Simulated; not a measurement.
# RbHg7F16: the cost of one run

Program: an electronic-structure code. Level of theory: DFT, PBE, plane-wave PAW, default files, scalar-relativistic, as far as a step names no other. These are calculated values, not measurements.

1 further run of the same task is left out (it didn't finish).

## (1) The structure to begin with

Symmetry: Fm-3m, No. 225, cubic system. Conventional cell: a = 11.080 Å, b = 11.080 Å, c = 11.080 Å, α = 90.00°, β = 90.00°, γ = 90.00°. Rb (site symmetry m-3m) has 8 F at 2.40 Å as nearest neighbours. Around Hg (site symmetry mmm) lie 8 F at 2.40 Å. Hg (site symmetry m-3m) has 8 F at 2.40 Å as nearest neighbours. F (site symmetry 3m) is surrounded by 1 Rb at 2.40 Å and 3 Hg at 2.40 Å. F (site symmetry 3m) has 4 Hg at 2.40 Å as nearest neighbours.

Coordinates:

```
Rb Hg F
1.0
     0.00000    5.54000    5.54000
     5.54000    0.00000    5.54000
     5.54000    5.54000    0.00000
Rb Hg F
1 7 16
Direct
  0.00000 0.00000 0.00000
  0.00000 0.00000 0.50000
  0.00000 0.50000 0.00000
  0.00000 0.50000 0.50000
  0.50000 0.00000 0.00000
  0.50000 0.00000 0.50000
  0.50000 0.50000 0.00000
  0.50000 0.50000 0.50000
  0.12500 0.12500 0.12500
  0.12500 0.12500 0.62500
  0.12500 0.62500 0.12500
  0.12500 0.62500 0.62500
  0.62500 0.12500 0.12500
  0.62500 0.12500 0.62500
  0.62500 0.62500 0.12500
  0.62500 0.62500 0.62500
  0.37500 0.37500 0.37500
  0.37500 0.37500 0.87500
  0.37500 0.87500 0.37500
  0.37500 0.87500 0.87500
  0.87500 0.37500 0.37500
  0.87500 0.37500 0.87500
  0.87500 0.87500 0.37500
  0.87500 0.87500 0.87500
```

Atom 1 of the input is the impurity.

## (2) Gradients at the starting positions

File input.yaml:

```yaml
crystal:
  lattice:
    - [0.0, 5.54, 5.54]
    - [5.54, 0.0, 5.54]
    - [5.54, 5.54, 0.0]
  atoms:
    - { symbol: Rb, position: [0.0, 0.0, 0.0] }
    - { symbol: Hg, position: [0.0, 0.0, 0.5] }
    - { symbol: Hg, position: [0.0, 0.5, 0.0] }
    - { symbol: Hg, position: [0.0, 0.5, 0.5] }
    - { symbol: Hg, position: [0.5, 0.0, 0.0] }
    - { symbol: Hg, position: [0.5, 0.0, 0.5] }
    - { symbol: Hg, position: [0.5, 0.5, 0.0] }
    - { symbol: Hg, position: [0.5, 0.5, 0.5] }
    - { symbol: F, position: [0.125, 0.125, 0.125] }
    - { symbol: F, position: [0.125, 0.125, 0.625] }
    - { symbol: F, position: [0.125, 0.625, 0.125] }
    - { symbol: F, position: [0.125, 0.625, 0.625] }
    - { symbol: F, position: [0.625, 0.125, 0.125] }
    - { symbol: F, position: [0.625, 0.125, 0.625] }
    - { symbol: F, position: [0.625, 0.625, 0.125] }
    - { symbol: F, position: [0.625, 0.625, 0.625] }
    - { symbol: F, position: [0.375, 0.375, 0.375] }
    - { symbol: F, position: [0.375, 0.375, 0.875] }
    - { symbol: F, position: [0.375, 0.875, 0.375] }
    - { symbol: F, position: [0.375, 0.875, 0.875] }
    - { symbol: F, position: [0.875, 0.375, 0.375] }
    - { symbol: F, position: [0.875, 0.375, 0.875] }
    - { symbol: F, position: [0.875, 0.875, 0.375] }
    - { symbol: F, position: [0.875, 0.875, 0.875] }
total_charge: -1
kpoints:
  mp_grid: { grid: [3, 3, 3] }
scf:
  occupations: { method: fermi_dirac, width: 0.01 }
hamiltonian:
  xc: pbe
  pseudopotentials: { kind: paw }
output:
  forces: true
  stress: true
  populations: true
  efg:
    quadrupole_moments_barn: { Rb: 0.1335, Hg: 0.387 }
    contact_densities: true
```

Run with:

```console
dft run input.yaml --threads 1 --pin off --max-ram 3072MiB --backend cpu --events-out ev --progress --plain --runs-dir out
```

What time and memory should one allow on 1 thread of Intel Xeon 6975P-C (Granite Rapids), shared host?

About 11 s, with a peak of 0.81 GiB.
